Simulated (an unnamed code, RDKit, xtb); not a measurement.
# C5H9NOS: ranking a sample of isomers

A sample of isomers of C5H9NOS is drawn. Aim: find which of them has the lowest free energy at 298.15 K, then its properties. The sample is small against all isomers, and the most stable one of this formula need not be in it.

Plan: many cheap relaxations first (GFN2-xTB), then density-functional screening, relaxation at r2SCAN-D4/def2-SVP, vibrations (at GFN2-xTB) and a final energy. The numbers are computed, not measured.

**1. Candidates**

Isomers were taken from a list of plausible structures; this is a sample, not all of them. That gives 14 candidates.

| label | SMILES | spin |
| --- | --- | --- |
| c085 | NC[C@@H]1C=C[S@@](=O)C1 | singlet |
| c130 | CC[C@@H](C#N)[S@](C)=O | singlet |
| c131 | NCC1=C[S@](=O)CC1 | singlet |
| c171 | N[C@@H]1C=C[S@@](=O)CC1 | singlet |
| c181 | O=C1C[C@H](S)CCN1 | singlet |
| c305 | N=C[C@@H]1CCSCO1 | singlet |
| c316 | C[S@@](=O)[C@H]1CCC1=N | singlet |
| c370 | CC/N=C/C(=S)OC | singlet |
| c395 | CCC(=O)CC(N)=S | singlet |
| c563 | C[C@@H](CC#N)[S@](C)=O | singlet |
| c574 | CNC(=S)CC(C)=O | singlet |
| c718 | C[S@](=O)C1=CCNC1 | singlet |
| c919 | CC/C=N\C(=O)CS | singlet |
| c949 | C=N[C@H](C)/C=C/[SH]=O | singlet |

Candidates are built by distance geometry, with a force field where one applies, in up to four conformers (letters a to d).

**2. First filter: tight binding**

All 53 starts are relaxed the same way. One of them, c305b (taken from a list of plausible isomers, embedded by distance geometry and MMFF94), in full:

The input, start.xyz:

```xyz
17
c305b
C     -0.009641     0.649304     3.206168
C     -0.150975     0.388178     1.662242
C      1.029083     1.046675     0.969618
C      1.014205     0.847117    -0.505181
C     -1.704443     0.668389    -0.020082
N      0.149049    -0.328699     4.061345
O     -1.391223     1.008590     1.301854
S     -0.571196     1.480742    -1.236896
H      0.197325    -1.226820     3.616809
H     -0.014443     1.637893     3.562583
H     -0.134259    -0.704147     1.480820
H      1.948163     0.647194     1.323810
H      1.063987     2.142666     1.179486
H      1.076904    -0.187736    -0.802975
H      1.799299     1.368375    -1.032146
H     -2.718512     1.071389    -0.223039
H     -1.769383    -0.382239    -0.218873
```

Run with:

```console
$ xtb start.xyz --gfn 2 --opt
```

Output (excerpt; [...] marks lines left out):

```text
* xtb version 6.7.1
[...]
          :  # basis functions                  47          :
[...]
          :  # electrons                        46          :
[...]
          :  Hamiltonian                  GFN2-xTB          :
[...]
          :  net charge                          0          :
          :  unpaired electrons                  0          :
[...]
   *** convergence criteria satisfied after 11 iterations ***
[...]
   *** GEOMETRY OPTIMIZATION CONVERGED AFTER 23 ITERATIONS ***
[...]
   *** convergence criteria satisfied after 3 iterations ***
[...]
         ::                     SUMMARY                     ::
         :::::::::::::::::::::::::::::::::::::::::::::::::::::
         :: total energy             -25.493236254515 Eh    ::
         :: gradient norm              0.000476023996 Eh/a0 ::
         :: HOMO-LUMO gap              3.078718157449 eV    ::
         ::.................................................::
         :: SCC energy               -25.762232902014 Eh    ::
         :: -> isotropic ES            0.028952584954 Eh    ::
         :: -> anisotropic ES          0.002575101031 Eh    ::
         :: -> anisotropic XC          0.017416502550 Eh    ::
         :: -> dispersion             -0.013243712675 Eh    ::
         :: repulsion energy           0.268996647499 Eh    ::
         :: add. restraining           0.000000000000 Eh    ::
         :: total charge               0.000000000000 e     ::
         :::::::::::::::::::::::::::::::::::::::::::::::::::::
[...]
        23        2.0000           -0.3719409             -10.1210 (HOMO)
        24                         -0.2588001              -7.0423 (LUMO)
[...]
     #   Z          covCN         q      C6AA      α(0)
     1   6          2.818     0.081    26.175     8.383
     2   6          3.760     0.110    18.823     6.185
     3   6          3.843    -0.057    21.570     6.607
     4   6          3.796    -0.002    20.623     6.466
     5   6          3.701     0.136    18.522     6.154
     6   7          1.772    -0.288    28.292     7.876
     7   8          1.711    -0.299    18.977     5.882
     8  16          1.986    -0.215   150.240    20.630
     9   1          0.860     0.147     1.420     1.867
    10   1          0.925     0.073     2.048     2.238
    11   1          0.922     0.021     2.719     2.579
    12   1          0.924     0.041     2.432     2.439
    13   1          0.924     0.059     2.207     2.323
    14   1          0.924     0.041     2.434     2.440
[...]
     #   Z sym  total        # sym  WBO       # sym  WBO       # sym  WBO
 ---------------------------------------------------------------------------
     1   6      3.961 --     6      1.988     2      0.979    10      0.950
     2   6      3.948 --     1      0.979     7      0.965     3      0.964
                            11      0.947
     3   6      3.995 --     4      1.014    13      0.975    12      0.969
                             2      0.964
     4   6      3.983 --     3      1.014     8      0.993    14      0.975
                            15      0.971
     5   6      3.949 --     7      1.029    16      0.966    17      0.962
                             8      0.958
     6   7      3.040 --     1      1.988     9      0.947
     7   8      2.138 --     5      1.029     2      0.965
     8  16      2.082 --     4      0.993     5      0.958
     9   1      0.978 --     6      0.947
[...]
molecular dipole:
                 x           y           z       tot (Debye)
 q only:        0.399      -0.459      -0.109
   full:        0.409      -0.870      -0.347       2.598
molecular quadrupole (traceless):
[...]
          | TOTAL ENERGY              -25.493236254515 Eh   |
          | GRADIENT NORM               0.000476023996 Eh/α |
          | HOMO-LUMO GAP               3.078718157449 eV   |
           -------------------------------------------------
[...]
```

**3. What the search left**

53 of the 53 relaxations converged; 4 ended on a minimum already found. 49 distinct structures remain, the lowest 22 here:

| label | start | SMILES after | spin | energy (kcal/mol) |
| --- | --- | --- | --- | --- |
| c181a | drawn | O=C1C[C@H](S)CCN1 | singlet | 0.0 |
| c181b | drawn | O=C1C[C@H](S)CCN1 | singlet | 1.8 |
| c181c | drawn | O=C1C[C@H](S)CCN1 | singlet | 3.1 |
| c574d | drawn | CNC(=S)CC(C)=O | singlet | 18.1 |
| c574b | drawn | CNC(=S)CC(C)=O | singlet | 19.3 |
| c395b | drawn | CCC(=O)CC(N)=S | singlet | 21.4 |
| c395a | drawn | CCC(=O)CC(N)=S | singlet | 21.4 |
| c395c | drawn | CCC(=O)CC(N)=S | singlet | 21.9 |
| c395d | drawn | CCC(=O)CC(N)=S | singlet | 21.9 |
| c919a | drawn | CC/C=N\C(=O)CS | singlet | 27.4 |
| c919c | drawn | CC/C=N\C(=O)CS | singlet | 28.1 |
| c919b | drawn | CC/C=N\C(=O)CS | singlet | 28.4 |
| c919d | drawn | CC/C=N\C(=O)CS | singlet | 29.7 |
| c305b | drawn | N=C[C@@H]1CCSCO1 | singlet | 36.0 |
| c370b | drawn | CC/N=C/C(=S)OC | singlet | 36.1 |
| c305a | drawn | N=C[C@@H]1CCSCO1 | singlet | 36.3 |
| c305c | drawn | N=C[C@@H]1CCSCO1 | singlet | 38.2 |
| c370a | drawn | CC/N=C/C(=S)OC | singlet | 38.8 |
| c305d | drawn | N=C[C@@H]1CCSCO1 | singlet | 39.2 |
| c131d | drawn | NCC1=C[S@](=O)CC1 | singlet | 47.2 |
| c131b | drawn | NCC1=C[S@](=O)CC1 | singlet | 47.4 |
| c131a | drawn | NCC1=C[S@](=O)CC1 | singlet | 47.5 |

**4. Single points on the low minima**

A choice of the minima (the low ones first, few conformers of a pattern, up to a cap) and the lowest that fell apart get a single point at r2SCAN-D4/def2-SVP on the tight-binding geometry, and one at HF/STO-3G for comparison. The lowest singlets are also tried as triplets at the same geometry (label ending in t). Within 30 kcal/mol but not screened, among others: c181c, c395c, c395d, c919b, c919d. The first, c181a:

The input, input.yaml:

```yaml
basis:
  gaussian:
    orbitals: def2-SVP
crystal:
  periodic: [false, false, false]
  atoms:
    - {symbol: C, position_ang: [0.490350, -2.164028, 1.253569]}
    - {symbol: C, position_ang: [-0.960459, -1.729627, 1.115415]}
    - {symbol: C, position_ang: [-1.150104, -0.434253, 0.344541]}
    - {symbol: C, position_ang: [-0.176850, 0.620556, 0.855796]}
    - {symbol: C, position_ang: [1.258303, 0.153071, 0.651584]}
    - {symbol: "N", position_ang: [1.432361, -1.205832, 1.115031]}
    - {symbol: O, position_ang: [0.795146, -3.307661, 1.522289]}
    - {symbol: S, position_ang: [-0.973678, -0.704248, -1.466918]}
    - {symbol: H, position_ang: [-1.515094, -2.551227, 0.657574]}
    - {symbol: H, position_ang: [-1.348825, -1.607513, 2.131528]}
    - {symbol: H, position_ang: [-2.178570, -0.077934, 0.446830]}
    - {symbol: H, position_ang: [0.035678, -1.568372, -1.393808]}
    - {symbol: H, position_ang: [-0.369390, 0.778568, 1.919533]}
    - {symbol: H, position_ang: [-0.325905, 1.565823, 0.333513]}
    - {symbol: H, position_ang: [1.946449, 0.801701, 1.201737]}
    - {symbol: H, position_ang: [1.514577, 0.219520, -0.415382]}
    - {symbol: H, position_ang: [2.383755, -1.536034, 1.206035]}
hamiltonian:
  xc: r2scan
  dispersion: d4
scf:
  lower_state_search: off
```

Run with:

```console
$ dft run input.yaml --threads 4 --pin off --max-ram 7830MiB --events-out events.jsonl --progress --plain --runs-dir runs
```

Output (excerpt; [...] marks lines left out):

```text
Warning: RAYON_NUM_THREADS=4 ignored (pool sized by the plan → 4); use --threads N
Functional definition: r2SCAN
  name "r2SCAN"
[...]
1832 factors; their error is unknown
[...]
mean field -19689.20099169 eV, -723.5647906247 hartree, gradient 3.2e-6 eV, S^2 0.000000; 0 other end points of the search recorded, 0 dependent functions left out
reference -19689.20100189 eV, -723.5647909997 hartree; 35, 35 occupied and 126, 126 virtual orbitals, 1832 factors
Total energy: -19689.33308105 eV, -723.5696448193 hartree
Checks for a lower state left out: stability, starts, cluster_reference, orbital_swaps, neighbouring_geometries, increment
```

Run time: 2.4 s. Hardware: 4 threads of Arm Neoverse V2, shared host; peak memory 0.24 GiB.

Relative energies in kcal/mol, each column from its lowest structure that stays in one piece:

| label | SMILES | spin | GFN2-xTB | HF/STO-3G | r2SCAN-D4/def2-SVP |
| --- | --- | --- | --- | --- | --- |
| c181a | O=C1C[C@H](S)CCN1 | singlet | 0.0 | 0.0 | 0.0 |
| c181b | O=C1C[C@H](S)CCN1 | singlet | 1.8 | 1.7 | 4.5 |
| c395b | CCC(=O)CC(N)=S | singlet | 21.4 | 36.3 | 7.7 |
| c395a | CCC(=O)CC(N)=S | singlet | 21.4 | 36.5 | 7.7 |
| c574d | CNC(=S)CC(C)=O | singlet | 18.1 | 37.6 | 11.9 |
| c574b | CNC(=S)CC(C)=O | singlet | 19.3 | 40.6 | 15.2 |
| c919c | CC/C=N\C(=O)CS | singlet | 28.1 | 44.0 | 29.7 |
| c919a | CC/C=N\C(=O)CS | singlet | 27.4 | 43.9 | 29.8 |
| c395bt | CCC(=O)CC(N)=S | triplet | – | – | 78.7 |
| c181at | O=C1C[C@H](S)CCN1 | triplet | – | – | 115.9 |

Measured from c181a, GFN2-xTB misplaces c395b by 14 kcal/mol against r2SCAN-D4/def2-SVP, so minima dropped on its energies alone could hide the lowest isomer.

**5. Refinement at r2SCAN-D4/def2-SVP**

3 candidates are relaxed at r2SCAN-D4/def2-SVP (chosen among the lowest in one piece, one conformer a pattern). The first, c181a:

The input, input.yaml:

```yaml
crystal:
  periodic: [false, false, false]
  atoms:
    - symbol: C
      position_ang: [0.490350, -2.164028, 1.253569]
    - symbol: C
      position_ang: [-0.960459, -1.729627, 1.115415]
    - symbol: C
      position_ang: [-1.150104, -0.434253, 0.344541]
    - symbol: C
      position_ang: [-0.176850, 0.620556, 0.855796]
    - symbol: C
      position_ang: [1.258303, 0.153071, 0.651584]
    - symbol: "N"
      position_ang: [1.432361, -1.205832, 1.115031]
    - symbol: O
      position_ang: [0.795146, -3.307661, 1.522289]
    - symbol: S
      position_ang: [-0.973678, -0.704248, -1.466918]
    - symbol: H
      position_ang: [-1.515094, -2.551227, 0.657574]
    - symbol: H
      position_ang: [-1.348825, -1.607513, 2.131528]
    - symbol: H
      position_ang: [-2.178570, -0.077934, 0.446830]
    - symbol: H
      position_ang: [0.035678, -1.568372, -1.393808]
    - symbol: H
      position_ang: [-0.369390, 0.778568, 1.919533]
    - symbol: H
      position_ang: [-0.325905, 1.565823, 0.333513]
    - symbol: H
      position_ang: [1.946449, 0.801701, 1.201737]
    - symbol: H
      position_ang: [1.514577, 0.219520, -0.415382]
    - symbol: H
      position_ang: [2.383755, -1.536034, 1.206035]
basis:
  gaussian: {orbitals: def2-SVP}
hamiltonian: {xc: r2scan, dispersion: d4}
scf: {lower_state_search: off}
relax: {f_tol: 0.006}
```

Run with:

```console
$ dft run input.yaml --threads 4 --pin off --max-ram 7830MiB --events-out events.jsonl --progress --plain --runs-dir runs
```

Output:

```text
Warning: RAYON_NUM_THREADS=4 ignored (pool sized by the plan → 4); use --threads N
The last accepted step is kept in runs//last_step.txt (removed where the run ends without a failure and the disk answers)
[... 2 set-up lines as earlier in the session ...]
  parameter k0 = 0.174
  parameter k1 = 0.065
  parameter a1 = 4.9479
  exchange = r2scan_x(k0 = k0, k1 = k1, a1 = a1)
  correlation = r2scan_c
these checks for a lower state are left out or cut short: stability, starts, cluster_reference, orbital_swaps, neighbouring_geometries, increment
1832 factors; their error is unknown
mean field evaluation 1: about -19678.1372 eV, gradient 7.0e1 eV
mean field evaluation 2: about -19664.5980 eV, gradient 1.0e2 eV
mean field evaluation 4: about -19689.0638 eV, gradient 1.1e1 eV
mean field evaluation 8: about -19689.3129 eV, gradient 2.4e-1 eV
mean field evaluation 16: about -19689.2010 eV, gradient 7.5e-4 eV
mean field -19689.20098867 eV, -723.5647905140 hartree, gradient 3.6e-6 eV, S^2 0.000000; 0 other end points of the search recorded, 0 dependent functions left out
the calculation of the forces begins
reference -19689.20099888 eV, -723.5647908890 hartree; 35, 35 occupied and 126, 126 virtual orbitals, 1832 factors
relax step   1: F+E_penalty+E_count = -19689.33306783 eV  Δ(F+E_penalty+E_count) = +0.000e0 eV  max|allowed force component| = 7.327e-1 eV/Å  Δτ_max = 0.0000 Å  (20 SCF iters, accepted)
these checks for a lower state are left out or cut short: stability, starts, cluster_reference, orbital_swaps, neighbouring_geometries, increment
1832 factors; their error is unknown
mean field evaluation 32: about -19689.2425 eV, gradient 2.3e-6 eV
mean field -19689.24252375 eV, -723.5663168999 hartree, gradient 2.3e-6 eV, S^2 0.000000; 0 other end points of the search recorded, 0 dependent functions left out
the calculation of the forces begins
reference -19689.24253402 eV, -723.5663172775 hartree; 35, 35 occupied and 126, 126 virtual orbitals, 1832 factors
relax step   2: F+E_penalty+E_count = -19689.37402924 eV  Δ(F+E_penalty+E_count) = -4.096e-2 eV  max|allowed force component| = 2.863e-1 eV/Å  Δτ_max = 0.0500 Å  (22 SCF iters, accepted)
these checks for a lower state are left out or cut short: stability, starts, cluster_reference, orbital_swaps, neighbouring_geometries, increment
1832 factors; their error is unknown
mean field -19689.24725978 eV, -723.5664909458 hartree, gradient 2.3e-6 eV, S^2 0.000000; 0 other end points of the search recorded, 0 dependent functions left out
the calculation of the forces begins
reference -19689.24727006 eV, -723.5664913237 hartree; 35, 35 occupied and 126, 126 virtual orbitals, 1832 factors
relax step   3: F+E_penalty+E_count = -19689.37874100 eV  Δ(F+E_penalty+E_count) = -4.712e-3 eV  max|allowed force component| = 1.173e-1 eV/Å  Δτ_max = 0.0609 Å  (22 SCF iters, accepted)
[... 5 lines left out ...]
relax step   4: F+E_penalty+E_count = -19689.37926817 eV  Δ(F+E_penalty+E_count) = -5.272e-4 eV  max|allowed force component| = 6.270e-2 eV/Å  Δτ_max = 0.0065 Å  (23 SCF iters, accepted)
[... 5 lines left out ...]
relax step   5: F+E_penalty+E_count = -19689.37943810 eV  Δ(F+E_penalty+E_count) = -1.699e-4 eV  max|allowed force component| = 1.590e-2 eV/Å  Δτ_max = 0.0037 Å  (23 SCF iters, accepted)
[... 5 lines left out ...]
relax step   6: F+E_penalty+E_count = -19689.37950173 eV  Δ(F+E_penalty+E_count) = -6.363e-5 eV  max|allowed force component| = 1.914e-2 eV/Å  Δτ_max = 0.0120 Å  (23 SCF iters, accepted)
[... 6 lines left out ...]
relax step   7: F+E_penalty+E_count = -19689.37953668 eV  Δ(F+E_penalty+E_count) = -3.495e-5 eV  max|allowed force component| = 1.057e-2 eV/Å  Δτ_max = 0.0035 Å  (23 SCF iters, accepted)
these checks for a lower state are left out or cut short: stability, starts, cluster_reference, orbital_swaps, neighbouring_geometries, increment
1832 factors; their error is unknown
mean field -19689.24799581 eV, -723.5665179946 hartree, gradient 2.3e-6 eV, S^2 0.000000; 0 other end points of the search recorded, 0 dependent functions left out
the calculation of the forces begins
reference -19689.24800609 eV, -723.5665183724 hartree; 35, 35 occupied and 126, 126 virtual orbitals, 1832 factors
relax step   8: F+E_penalty+E_count = -19689.37954199 eV  Δ(F+E_penalty+E_count) = -5.312e-6 eV  max|allowed force component| = 3.015e-3 eV/Å  Δτ_max = 0.0022 Å  (23 SCF iters, accepted)
Total energy: -19689.37955228 eV, -723.5713526053 hartree
Atom 0 at     0.485209    -2.181474     1.261331 Å, force    -0.000037    -0.003015     0.000566 eV/Å
Atom 1 at    -0.964018    -1.730354     1.127600 Å, force     0.000915     0.001328     0.000024 eV/Å
Atom 2 at    -1.152446    -0.443169     0.328491 Å, force     0.002206    -0.000902     0.001895 eV/Å
Atom 3 at    -0.176057     0.613938     0.844989 Å, force    -0.000505    -0.001404    -0.000491 eV/Å
Atom 4 at     1.262386     0.160831     0.656123 Å, force    -0.000115     0.001420    -0.000844 eV/Å
Atom 5 at     1.441872    -1.212630     1.103061 Å, force    -0.000318     0.000855    -0.000666 eV/Å
Atom 6 at     0.776898    -3.332730     1.538645 Å, force    -0.000626    -0.001032     0.000328 eV/Å
Atom 7 at    -1.008601    -0.725391    -1.489759 Å, force    -0.001946     0.001002    -0.000086 eV/Å
Atom 8 at    -1.531345    -2.572334     0.705689 Å, force     0.000694     0.000150    -0.000177 eV/Å
Atom 9 at    -1.337694    -1.580037     2.157599 Å, force     0.000277     0.000097     0.000316 eV/Å
Atom 10 at    -2.188175    -0.082809     0.437988 Å, force    -0.000216     0.000855    -0.000664 eV/Å
Atom 11 at     0.088391    -1.515878    -1.434548 Å, force     0.001474    -0.001271    -0.001020 eV/Å
Atom 12 at    -0.381125     0.773778     1.919753 Å, force    -0.000403    -0.000098     0.000732 eV/Å
Atom 13 at    -0.325455     1.575197     0.329959 Å, force     0.000326     0.000463    -0.000206 eV/Å
Atom 14 at     1.944927     0.817560     1.221510 Å, force     0.000091     0.000136     0.000160 eV/Å
Atom 15 at     1.531946     0.257725    -0.414118 Å, force     0.000385     0.000568    -0.000287 eV/Å
Atom 16 at     2.391032    -1.569714     1.184551 Å, force    -0.002202     0.000848     0.000422 eV/Å
Dipole moment:     0.119321     0.725506     0.109643 e Å
Checks for a lower state left out: stability, starts, cluster_reference, orbital_swaps, neighbouring_geometries, increment
```

Wall time 24 s (4 threads of Arm Neoverse V2, shared host); peak memory 0.25 GiB.

Energy change by step (eV): 0.0000, -0.0410, -0.0457, -0.0462, -0.0464, -0.0464, -0.0465, -0.0465.

After the run. Some bond lengths: C1–C2 1.524 Å, C2–C3 1.527 Å, C3–C4 1.529 Å, C4–C5 1.520 Å, C1–N6 1.371 Å, C5–N6 1.455 Å, C1–O7 1.220 Å, C3–S8 1.846 Å, C2–H9 1.099 Å, C2–H10 1.106 Å, C3–H11 1.102 Å, S8–H12 1.353 Å, C4–H13 1.106 Å, C4–H14 1.101 Å, C5–H15 1.103 Å, C5–H16 1.108 Å. Some angles: C1–C2–C3 114.4°, C2–C1–N6 116.4°, C2–C1–O7 121.8°, N6–C1–O7 121.8°, C2–C3–C4 109.1°, C2–C3–S8 112.2°, C4–C3–S8 112.9°, C3–C4–C5 110.9°, C4–C5–N6 111.1°, C1–N6–C5 128.1°.

**6. The relaxed candidates**

| label | spin | r2SCAN-D4/def2-SVP (kcal/mol) | r2SCAN-D4/def2-SVP, relaxed (kcal/mol) | time |
| --- | --- | --- | --- | --- |
| c181a | singlet | 0.0 | 0.0 | 24 s |
| c395b | singlet | 7.7 | 7.0 | 48 s |
| c574d | singlet | 11.9 | 10.7 | 1.7 min |

c181a: Some bond lengths: C1–C2 1.524 Å, C2–C3 1.527 Å, C3–C4 1.529 Å, C4–C5 1.520 Å, C1–N6 1.371 Å, C5–N6 1.455 Å, C1–O7 1.220 Å, C3–S8 1.846 Å, C2–H9 1.099 Å, C2–H10 1.106 Å, C3–H11 1.102 Å, S8–H12 1.353 Å, C4–H13 1.106 Å, C4–H14 1.101 Å, C5–H15 1.103 Å, C5–H16 1.108 Å. Some angles: C1–C2–C3 114.4°, C2–C1–N6 116.4°, C2–C1–O7 121.8°, N6–C1–O7 121.8°, C2–C3–C4 109.1°, C2–C3–S8 112.2°, C4–C3–S8 112.9°, C3–C4–C5 110.9°, C4–C5–N6 111.1°, C1–N6–C5 128.1°.

c395b: Bond lengths: C1–C2 1.518 Å, C2–C3 1.509 Å, C3–C4 1.523 Å, C4–C5 1.522 Å, C5–N6 1.343 Å, C3–O7 1.220 Å, C5–S8 1.654 Å, C1–H9 1.100 Å, C1–H10 1.100 Å, C1–H11 1.100 Å, C2–H12 1.108 Å, C2–H13 1.107 Å, C4–H14 1.097 Å, C4–H15 1.108 Å, N6–H16 1.015 Å, N6–H17 1.023 Å. Some angles: C1–C2–C3 113.9°, C2–C3–C4 116.2°, C2–C3–O7 121.8°, C4–C3–O7 122.0°, C3–C4–C5 116.4°, C4–C5–N6 114.4°, C4–C5–S8 121.1°, N6–C5–S8 124.4°, C1–C2–H12 111.9°, C1–C2–H13 112.3°.

c574d: Bond lengths: C2–C3 1.523 Å, C3–C4 1.521 Å, C4–C5 1.504 Å, C1–N6 1.444 Å, C2–N6 1.340 Å, C4–O7 1.220 Å, C2–S8 1.660 Å, C1–H9 1.102 Å, C1–H10 1.103 Å, C1–H11 1.098 Å, N6–H12 1.025 Å, C3–H13 1.098 Å, C3–H14 1.108 Å, C5–H15 1.102 Å, C5–H16 1.097 Å, C5–H17 1.103 Å. Some angles: C2–C3–C4 118.0°, C3–C2–N6 115.0°, C3–C2–S8 120.5°, N6–C2–S8 124.4°, C3–C4–C5 116.0°, C3–C4–O7 122.4°, C5–C4–O7 121.6°, C1–N6–C2 123.0°, C2–C3–H13 108.2°, C2–C3–H14 107.6°.

(Continued in part 2 of 2.)
